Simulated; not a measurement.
# LaZrN2: from a guess to a relaxed structure, part 3 of 3

Aim: relax a trial structure of LaZrN2 and see where it ends.

DFT PBE, scalar-relativistic, plane waves, PAW. Earlier steps stand in the parts before.

## (6) Relaxing again on a mesh for the new cell

Contents of input.yaml:

```yaml
crystal:
  lattice:
    - [4.0353115238, 0.0, 0.0]
    - [-2.0176557619, 3.4946822918, 0.0]
    - [0.0, 0.0, 7.6086441793]
  atoms:
    - { symbol: La, position: [0.0, 0.0, 0.5] }
    - { symbol: Zr, position: [0.0, 0.0, 0.0], spin: 1.83 }
    - { symbol: "N", position: [0.3333333333, 0.6666666667, 0.5] }
    - { symbol: "N", position: [0.6666666667, 0.3333333333, 0.5] }
basis:
  ecutwfc: 420
kpoints:
  mp_grid: { grid: [12, 12, 6] }
hamiltonian:
  xc: pbe
scf:
  occupations: { method: gaussian, width: 0.1 }
output:
  forces: true
  stress: true
  eigenvalues: true
  populations: true
magnetization:
  spin_polarized: true
relax:
  adjacent_minimum: "off"
  f_tol: 0.01
  max_steps: 80
  cell: { stress_tol: 0.05 }
```

Run with:

```console
dft run input.yaml --threads 1 --pin off --max-ram 2560MiB --backend cpu --events-out ev --progress --plain --runs-dir out
```

Standard output:

```text
Warning: RAYON_NUM_THREADS=1 ignored (pool sized by the plan → 1); use --threads N
La: projections on atomic orbitals take those of the free atom [Kr 4d10] 4f0 5s2 5p6 5d1 6s2, of charge +0.00 (hamiltonian.pseudopotentials.projection_atoms); the dataset's partial waves leave at most 1.9e-5 of an orbital's norm unspanned inside its sphere
Engine: dft, x86_64-unknown-linux-gnu
Pseudopotentials: kind: paw
Pseudopotential: La, paw, valence charge 11, recommended cutoff 420 eV (normal), La.paw
Pseudopotential: Zr, paw, valence charge 12, recommended cutoff 420 eV (normal), Zr.paw
Pseudopotential: N, paw, valence charge 5, recommended cutoff 420 eV (normal), N.paw
Functional definition: PBE
  parameter kappa = 0.804
  parameter beta = 0.06672455060314922
  exchange = pbe_x(kappa = kappa, mu = beta*pi^2/3)
  correlation = pbe_c(beta = beta)
Crystal: 4 atoms, lattice volume = 107.298 Å³
Basis set: ecut = 420 eV, 2101 PW (Γ), exchange–correlation on 54×54×108 points (8 copies of the dense FFT grid, shifted against one another)
Bands: 22, of which v1, the nominal top of the filled ones, is band 17 counted from 1 (16 counted from 0)
Symmetry: 24 space group operations
Space group: P6/mmm (ITA 191), of the structure as read, at distance tolerance 4.8e-5 Å
Magnetic group: BNS 191.233 (UNI 1463), of the structure as read, at distance tolerance 4.8e-5 Å
k-points: 76 of 864
Non-local potential: La, projectors of the file, l = 0: 3, l = 1: 2, l = 2: 2, l = 3: 3
Non-local potential: Zr, projectors of the file, l = 0: 3, l = 1: 2, l = 2: 2, l = 3: 2
Non-local potential: N, projectors of the file, l = 0: 2, l = 1: 2, l = 2: 1
PAW form: soft (Blöchl's): semilocal exchange-correlation on the pseudo side does not see the compensation charge
PAW one-centre angular grid: La, 590 points (default); XC on 64 Gauss nodes
PAW one-centre angular grid: Zr, 590 points (default); XC on 64 Gauss nodes
PAW one-centre angular grid: N, 110 points (default); XC on 64 Gauss nodes
Initial density: superposition of atomic densities (chi_scale 0.1, normalization cell, long waves kept (reshape's long-wave potential 0.57 eV rms))
Starting moments: Σ|m| = 1.83 μB on 1 of 4 sites
Initial wavefunctions: pseudopotential atomic-orbital guess
Functional: x = pbe(κ = 0.804, μ = 0.2195149727645171), c = pbe(β = 0.06672455060314922)
SCF iter   1: F=—  HF=-11195.917075 eV  |F-HF|=—  |Δ(HF+E_count)|=         —  Δρ=2.57e-2 (↑2.57e-2 ↓2.24e-2)  dr2=5.36e0  dr2_m=2.64e-2  M=2.310 μB ∫|m|=2.341 μB  β_m=0.30  ethr=3.10e-3  ⟨swp⟩=5.3  Hψ=14260  notcnv=0
Mixer restart at iter 1: flushing history
preconditioner: auto → Kerker (q_TF=auto, 2.242 Å⁻¹)  [metal: Δε(μ)=0.004 eV  Ē_g=6.977 eV  σ=0.100 eV  W_gap=0.02  n_scr=22 (ndim 8)  ℏωp=16.6 eV  f_vac=0.000  D(μ)=7.39/eV (n_scr^D=80)]
spin=Collinear: Kerker preconditioning applied to the charge; magnetization (m = ρ↑ − ρ↓) channel mixes plain (no charge-response kernel on spin).
SCF iter   2: F=—  HF=-11195.717419 eV  |F-HF|=—  |Δ(HF+E_count)|=   2.00e-1  Δρ=1.14e-2 (↑1.14e-2 ↓1.02e-2)  dr2=9.62e-1  dr2_m=1.29e-2  M=2.310 μB ∫|m|=2.320 μB  β_m=0.38  ethr=3.10e-3  ⟨swp⟩=2.6  Hψ=6459  notcnv=0  defer=55
SCF iter   3: F=—  HF=-11195.657213 eV  |F-HF|=—  |Δ(HF+E_count)|=   6.02e-2  Δρ=7.82e-3 (↑7.82e-3 ↓6.64e-3)  dr2=3.87e-1  dr2_m=9.45e-3  M=2.351 μB ∫|m|=2.378 μB  β_m=0.63  ethr=2.91e-3  ⟨swp⟩=2.0  Hψ=4211  notcnv=0  defer=58
SCF iter   4: F=—  HF=-11195.639752 eV  |F-HF|=—  |Δ(HF+E_count)|=   1.75e-2  Δρ=3.13e-3 (↑3.13e-3 ↓2.19e-3)  dr2=4.07e-2  dr2_m=1.55e-3  M=2.402 μB ∫|m|=2.472 μB  β_m=0.81  ethr=1.17e-3  ⟨swp⟩=2.7  Hψ=6244  notcnv=0  defer=68
SCF iter   5: F=—  HF=-11195.662533 eV  |F-HF|=—  |Δ(HF+E_count)|=         —  Δρ=1.38e-3 (↑1.21e-3 ↓1.38e-3)  dr2=1.03e-2  dr2_m=5.24e-4  M=2.325 μB ∫|m|=2.431 μB  β_m=0.81  ethr=1.23e-4  ⟨swp⟩=2.1  Hψ=6751  notcnv=0  defer=106
Mixer restart at iter 5: flushing history
SCF iter   6: F=—  HF=-11195.665425 eV  |F-HF|=—  |Δ(HF+E_count)|=   2.89e-3  Δρ=1.72e-3 (↑1.72e-3 ↓1.14e-3)  dr2=2.30e-2  dr2_m=2.16e-4  M=2.326 μB ∫|m|=2.457 μB  β_m=0.69  ethr=3.11e-5  ⟨swp⟩=2.0  Hψ=4998  notcnv=0  defer=113
SCF iter   7: F=—  HF=-11195.665168 eV  |F-HF|=—  |Δ(HF+E_count)|=   2.56e-4  Δρ=7.79e-4 (↑5.27e-4 ↓7.79e-4)  dr2=2.34e-3  dr2_m=1.72e-4  M=2.297 μB ∫|m|=2.429 μB  β_m=0.55  ethr=3.11e-5  ⟨swp⟩=2.0  Hψ=4377  notcnv=0  defer=108
SCF iter   8: F=—  HF=-11195.666114 eV  |F-HF|=—  |Δ(HF+E_count)|=   9.46e-4  Δρ=3.62e-4 (↑2.99e-4 ↓3.62e-4)  dr2=3.72e-4  dr2_m=6.80e-5  M=2.277 μB ∫|m|=2.428 μB  β_m=0.84  ethr=7.08e-6  ⟨swp⟩=2.1  Hψ=4485  notcnv=0  defer=109
SCF iter   9: F=—  HF=-11195.666575 eV  |F-HF|=—  |Δ(HF+E_count)|=   4.60e-4  Δρ=1.08e-4 (↑7.88e-5 ↓1.08e-4)  dr2=5.80e-5  dr2_m=4.40e-6  M=2.250 μB ∫|m|=2.423 μB  β_m=0.92  ethr=1.13e-6  ⟨swp⟩=2.0  Hψ=5568  notcnv=0  defer=110
SCF iter  10: F=—  HF=-11195.666525 eV  |F-HF|=—  |Δ(HF+E_count)|=   4.96e-5  Δρ=3.82e-5 (↑3.39e-5 ↓3.82e-5)  dr2=1.16e-6  dr2_m=1.01e-6  M=2.248 μB ∫|m|=2.426 μB  β_m=0.96  ethr=1.76e-7  ⟨swp⟩=2.1  Hψ=4525  notcnv=0  defer=110
SCF iter  11: F=—  HF=-11195.666527 eV  |F-HF|=—  |Δ(HF+E_count)|=   1.72e-6  Δρ=3.50e-5 (↑3.50e-5 ↓5.46e-6)  dr2=4.09e-6  dr2_m=3.02e-7  M=2.246 μB ∫|m|=2.427 μB  β_m=0.96  ethr=3.51e-9  ⟨swp⟩=2.5  Hψ=5966  notcnv=0  defer=110
SCF iter  12: F=—  HF=-11195.666527 eV  |F-HF|=—  |Δ(HF+E_count)|=   7.44e-8  Δρ=1.01e-5 (↑1.01e-5 ↓6.89e-6)  dr2=5.53e-8  dr2_m=5.98e-8  M=2.245 μB ∫|m|=2.427 μB  β_m=0.98  ethr=3.51e-9  ⟨swp⟩=1.9  Hψ=4020  notcnv=0  defer=110
SCF iter  13: F=—  HF=-11195.666527 eV  |F-HF|=—  |Δ(HF+E_count)|=   1.09e-7  Δρ=2.80e-6 (↑2.80e-6 ↓2.52e-6)  dr2=7.34e-9  dr2_m=5.37e-9  M=2.244 μB ∫|m|=2.428 μB  β_m=0.99  ethr=1.68e-10  ⟨swp⟩=2.3  Hψ=6131  notcnv=0  defer=110
SCF iter  14: F=-11195.666527 eV  HF=-11195.666527 eV  |F-HF|=1.23e-9  |Δ(HF+E_count)|=   1.17e-8  Δρ=8.32e-7 (↑8.32e-7 ↓6.25e-7)  dr2=7.18e-10  dr2_m=3.39e-10  M=2.244 μB ∫|m|=2.428 μB  ethr=2.23e-11  ⟨swp⟩=4.9  Hψ=13310  notcnv=0
the search or the solves at the SCF's close seem to have found levels that the self-consistency loop had missed (the run counts 3). By its estimate they hold under 1e-12 electrons; where the run keeps them, the occupations were computed again with them
SCF 1 converged in 14 iterations: F = -11195.666527 eV  dr2 = 7.18e-10
relax step   1: F+E_penalty+E_count = -11195.66652687 eV  Δ(F+E_penalty+E_count) = +0.000e0 eV  max|allowed force component| = 3.192e-16 eV/Å  Δτ_max = 0.0000 Å  P = +0.004 GPa  Ω = 107.298 Å³  (14 SCF iters, dr2 threshold 1.00e-7 eV, accepted)
Initial density: handed on by an earlier stage of this run
Starting moments: Σ|m| = 1.83 μB on 1 of 4 sites; this step starts from the density that it was given
Initial wavefunctions: pseudopotential atomic-orbital guess (no wavefunctions were taken with the density)
iter 1 solved again at ethr=8.05e-7 eV; its pass at ethr=3.10e-3 eV (dr2=2.66e-4 eV) is discarded
SCF iter   1: F=—  HF=-11195.666527 eV  |F-HF|=—  |Δ(HF+E_count)|=         —  Δρ=8.37e-7 (↑7.57e-7 ↓8.37e-7)  dr2=2.48e-9  dr2_m=2.72e-10  M=2.244 μB ∫|m|=2.428 μB  β_m=0.65  ethr=8.05e-7  ⟨swp⟩=3.1  Hψ=24283  notcnv=0
eigensolver tolerance schedule: the retry pair's looser diagonalisation over-reported the residual by 107194.75 of it (diagonalisation noise at an unbounded share of the residual, at the tolerance the schedule requests for it); recorded, not acted on — ethr = c·dr2/N_el stays at c = 1.0e-1
preconditioner: auto → Kerker (q_TF=auto, 2.086 Å⁻¹)  [metal: Δε(μ)=0.003 eV  Ē_g=7.870 eV  σ=0.100 eV  W_gap=0.02  n_scr=22 (ndim 8)  ℏωp=17.2 eV  f_vac=0.000  D(μ)=5.50/eV (n_scr^D=36)]
spin=Collinear: Kerker preconditioning applied to the charge; magnetization (m = ρ↑ − ρ↓) channel mixes plain (no charge-response kernel on spin).
SCF iter   2: F=—  HF=-11195.666527 eV  |F-HF|=—  |Δ(HF+E_count)|=   2.89e-8  Δρ=7.95e-7 (↑7.95e-7 ↓4.12e-7)  dr2=1.61e-9  dr2_m=1.82e-10  M=2.244 μB ∫|m|=2.428 μB  β_m=0.46  ethr=7.51e-12  ⟨swp⟩=3.9  Hψ=9240  notcnv=0
SCF iter   3: F=—  HF=-11195.666527 eV  |F-HF|=—  |Δ(HF+E_count)|=  3.02e-10  Δρ=4.25e-7 (↑4.25e-7 ↓3.43e-7)  dr2=1.86e-10  dr2_m=1.07e-10  M=2.244 μB ∫|m|=2.428 μB  β_m=0.72  ethr=4.89e-12  ⟨swp⟩=2.0  Hψ=4089  notcnv=0
SCF iter   4: F=—  HF=-11195.666527 eV  |F-HF|=—  |Δ(HF+E_count)|=  5.75e-10  Δρ=2.90e-7 (↑2.90e-7 ↓1.13e-7)  dr2=2.17e-10  dr2_m=2.92e-11  M=2.244 μB ∫|m|=2.428 μB  β_m=0.79  ethr=1.00e-12  ⟨swp⟩=2.0  Hψ=5258  notcnv=0
SCF iter   5: F=—  HF=-11195.666527 eV  |F-HF|=—  |Δ(HF+E_count)|=  1.11e-10  Δρ=9.76e-8 (↑9.76e-8 ↓5.23e-8)  dr2=2.44e-11  dr2_m=4.05e-12  M=2.244 μB ∫|m|=2.428 μB  β_m=0.90  ethr=1.00e-12  ⟨swp⟩=2.0  Hψ=3880  notcnv=0
SCF iter   6: F=—  HF=-11195.666527 eV  |F-HF|=—  |Δ(HF+E_count)|=  1.09e-11  Δρ=6.97e-8 (↑6.97e-8 ↓6.25e-8)  dr2=5.91e-11  dr2_m=1.54e-12  M=2.244 μB ∫|m|=2.428 μB  β_m=0.95  ethr=1.00e-12  ⟨swp⟩=1.0  Hψ=3344  notcnv=0
SCF iter   7: F=-11195.666527 eV  HF=-11195.666527 eV  |F-HF|=2.18e-11  |Δ(HF+E_count)|=  1.82e-12  Δρ=3.98e-8 (↑3.31e-8 ↓3.98e-8)  dr2=1.89e-11  dr2_m=4.21e-13  M=2.244 μB ∫|m|=2.428 μB  ethr=1.00e-12  ⟨swp⟩=2.0  Hψ=9717  notcnv=0
SCF 2 converged in 7 iterations: F = -11195.666527 eV  dr2 = 1.89e-11
relax step   2: F+E_penalty+E_count = -11195.66652687 eV  Δ(F+E_penalty+E_count) = -7.421e-10 eV  max|allowed force component| = 2.961e-16 eV/Å  Δτ_max = 0.0000 Å  P = +0.004 GPa  Ω = 107.298 Å³  stress off target by 2.08e-2 GPa  SCF on the basis re-selected at this cell (its energy is not comparable with the rows above)  (7 SCF iters)
basis re-selected at this cell: Δ(F+E_penalty+E_count) = -7.421e-10 eV, ΔP = +0.000 GPa vs the last step (what re-selecting the basis moved, of the pressure what is left beyond the Pulay correction that the steps carried, after the strain that the cell walked since its last selection, with what the two solves' SCF thresholds leave and, on support functions, any second-order correction that the steps lacked; it is no measure of the basis error at this ecutwfc). This SCF's stress stands 2.08e-2 GPa from its target on what of the cell is left free (relax.cell.stress_tol is 5.00e-2 GPa) and its largest allowed force component is 2.96e-16 eV/Å (relax.f_tol is 1.00e-2 eV/Å): within both
SCF converged after 7 iterations
Magnetization: 2.2441 μB (17.6221 up, 15.3779 down)
Absolute magnetization: 2.4282 μB (∫|ρ↑−ρ↓|, with the PAW one-centre terms)
Spin contamination: 0.1058 ħ² per cell (⟨S²⟩ above its minimum at these occupations)
Per-site moments (μB) at R_I (Å): [(0.019489775391499615, 0.9610376302442977), (1.6639707157367183, 1.569282861980625), (-0.042042734185503375, 0.9610376302442977), (-0.042042734185503305, 0.9610376302442977)]
Free energy (F): -11195.666527 eV
Harris-Foulkes:  -11195.666527 eV  (|F-HF|=2.18e-11)
Internal energy: -11195.639038 eV  (E = F + TS)
E sigma→0 (E₀):  -11195.652783 eV
Entropy (-TS):   -0.027489 eV (-6.872 meV/atom)
Fermi energy:    6.335462 eV
--- Per-component energies (eV) ---
  E_band       = -275.026875
  E_kinetic    = 773.212178
  E_local      = -2242.731502  (includes V_loc(G=0)·N_el)
  E_nonlocal   = 274.401106
  E_hartree    = 792.389047
  E_xc         = -414.862619
  E_vxc        = -482.762522  (∫ρ·V_xc dr)
  E_paw        = -8625.028155  (= ΣΔE_a)
  E_vpaw       = -181.924350  (= ΣTr[D̂ρ^β])
  E_aug_tail   = 0.000203  (compensation charges beyond the density's cutoff)
  E_ewald      = -1753.019296
  E_smearing   = -0.027489  (= −TS)
  E_closure    = 0.000000  (closes the sum)
  Σ components = -11195.666527   (vs F -11195.666527, Δ=0.00e0)
--- Forces (eV/Å), atoms counted from 1 ---
  atom   1  La     0.00000000     0.00000000     0.00000000
  atom   2  Zr     0.00000000    -0.00000000     0.00000000
  atom   3  N     -0.00000000     0.00000000     0.00000000
  atom   4  N      0.00000000    -0.00000000    -0.00000000
  max |Σ_I F_I| component: 2.37e-30 eV/Å
--- Stress (GPa, compression-positive) ---
       -0.005045      -0.000000       0.000000
       -0.000000      -0.005045      -0.000000
        0.000000      -0.000000       0.020848
  P = ⅓ Tr σ = 0.0036 GPa (0.036 kbar)
--- Band table (eV; the first three rows and the last of 152) ---
  k-point 0 ↑: bands = ["-44.0168", "-24.1424", "-22.1271", "-21.9769", "-21.9769", "-8.1556", "-7.9901", "-7.9901", "-7.4760", "-4.5649", "1.4966", "1.4966", "3.0614", "4.1623", "5.2822", "6.5194", "6.5194", "6.9491", "7.2491", "7.2491", "7.9602", "8.7053"]
  k-point 1 ↑: bands = ["-44.0168", "-24.1425", "-22.1268", "-21.9769", "-21.9769", "-8.1580", "-7.9902", "-7.9902", "-7.4760", "-4.5649", "1.4966", "1.4966", "3.0576", "4.2540", "5.3441", "6.5184", "6.5184", "6.9486", "7.2589", "7.2589", "7.5716", "8.7060"]
  k-point 2 ↑: bands = ["-44.0168", "-24.1428", "-22.1263", "-21.9769", "-21.9769", "-8.1626", "-7.9902", "-7.9902", "-7.4759", "-4.5649", "1.4969", "1.4969", "3.0484", "4.4610", "5.5608", "6.5164", "6.5164", "6.7911", "6.9479", "7.2787", "7.2787", "8.7079"]
  k-point 75 ↓: bands = ["-43.2001", "-23.9493", "-21.1436", "-21.1436", "-20.9969", "-10.2041", "-10.2041", "-7.9010", "-3.7490", "-3.7490", "2.4136", "4.2732", "4.2732", "6.4170", "6.4170", "6.9760", "6.9760", "7.0202", "7.3282", "7.3282", "8.1241", "9.4613"]
--- Relaxed structure (1 steps of the walk, 1 accepted, 1 SCFs on fresh bases) ---
  F+E_penalty+E_count = -11195.66652687 eV   max|allowed force component| = 2.961e-16 eV/Å   (the final SCF, on the basis selected at the relaxed cell)
  cell:  # Å, volume = 107.2981 Å³
    - [4.035311523802948, 0.0, 0.0]
    - [-2.017655761901474, 3.4946822917974467, 0.0]
    - [0.0, 0.0, 7.6086441793]
  atoms:
    - { symbol: La, position: [0.0, 0.0, 0.5] }
    - { symbol: Zr, position: [0.0, 0.0, 0.0] }
    - { symbol: N, position: [0.3333333333333333, 0.6666666666666667, 0.5] }
    - { symbol: N, position: [0.6666666666666667, 0.3333333333333333, 0.5] }
--- Löwdin populations: 4 sites ---
  site symbol       q [e]    m [muB]
     0     La     10.6443     0.1803
     1     Zr     11.7062     2.1105
     2      N      5.2538    -0.0503
     3      N      5.2538    -0.0503
  spilling = 0.004300 (of n_electrons = 33.000000)
```

It took 63 s on 1 thread of Intel Xeon at 2.70GHz, shared host; peak memory 0.64 GiB.

Relaxation path:

| step | E - E(step 1) (eV/cell) | largest force component (eV/Å) | pressure (GPa) | volume (Å³) |
| --- | --- | --- | --- | --- |
| 1 | 0.0000 | 0.0000 | 0.00 | 107.30 |
| 2 | 0.0000 | 0.0000 | 0.00 | 107.30 |

Step 1 is the start. Step 2 repeats the geometry before it on a plane-wave basis chosen anew for that cell, so its energy need not be comparable with the rows above.

|  | before | after | change |
| --- | --- | --- | --- |
| a (Å) | 4.035 | 4.035 | 0.0 % |
| b (Å) | 4.035 | 4.035 | 0.0 % |
| c (Å) | 7.609 | 7.609 | 0.0 % |
| volume (Å³/atom) | 26.82 | 26.82 | 0.0 % |
| shortest distance (Å) | 2.330 | 2.330 | 0.0 % |
| space group (0.01 Å) | P6/mmm | P6/mmm | same |

Forces and stress were held to the start's 24 operations: a distortion of lower symmetry was not tested.

By site:

```
atom  moment in the atom's sphere (μB)  Löwdin electrons
 La1                              0.02             10.64
 Zr2                              1.66             11.71
  N3                             -0.04              5.25
  N4                             -0.04              5.25
```

## (7) Summary of results

What follows sums up all 3 parts. Changes of volume or cell count from the first structure of part 1.

```
                                                              quantity                                                                       value
                                symmetry at the end (tolerance 0.05 Å)                                                space group P6/mmm (No. 191)
                                                     conventional cell  a = 4.035 Å, b = 4.035 Å, c = 7.609 Å, α = 90.00°, β = 90.00°, γ = 120.00°
                                                                volume                                                               26.82 Å³/atom
energy over the elements (uncorrected; H, N, O, F and Cl as molecules)                                                               +1.58 eV/atom
                                                       gap on the mesh                                                                none (metal)
                                                          total moment                                                                2.24 μB/cell
```

In words: The space group P6/mmm (No. 191) is kept, and the volume per atom grows by 37.4 % from the first guess. With a positive formation energy it can't be a ground state. No finished test with a distortion of lower symmetry is shown, so the end may be a saddle point. Spin-orbit coupling is left out for La. An odd count of electrons in a cell without spin polarisation forces a partly filled band, so those cells are metals by count; spin or a larger cell could change that. Other magnetic orders were not searched.
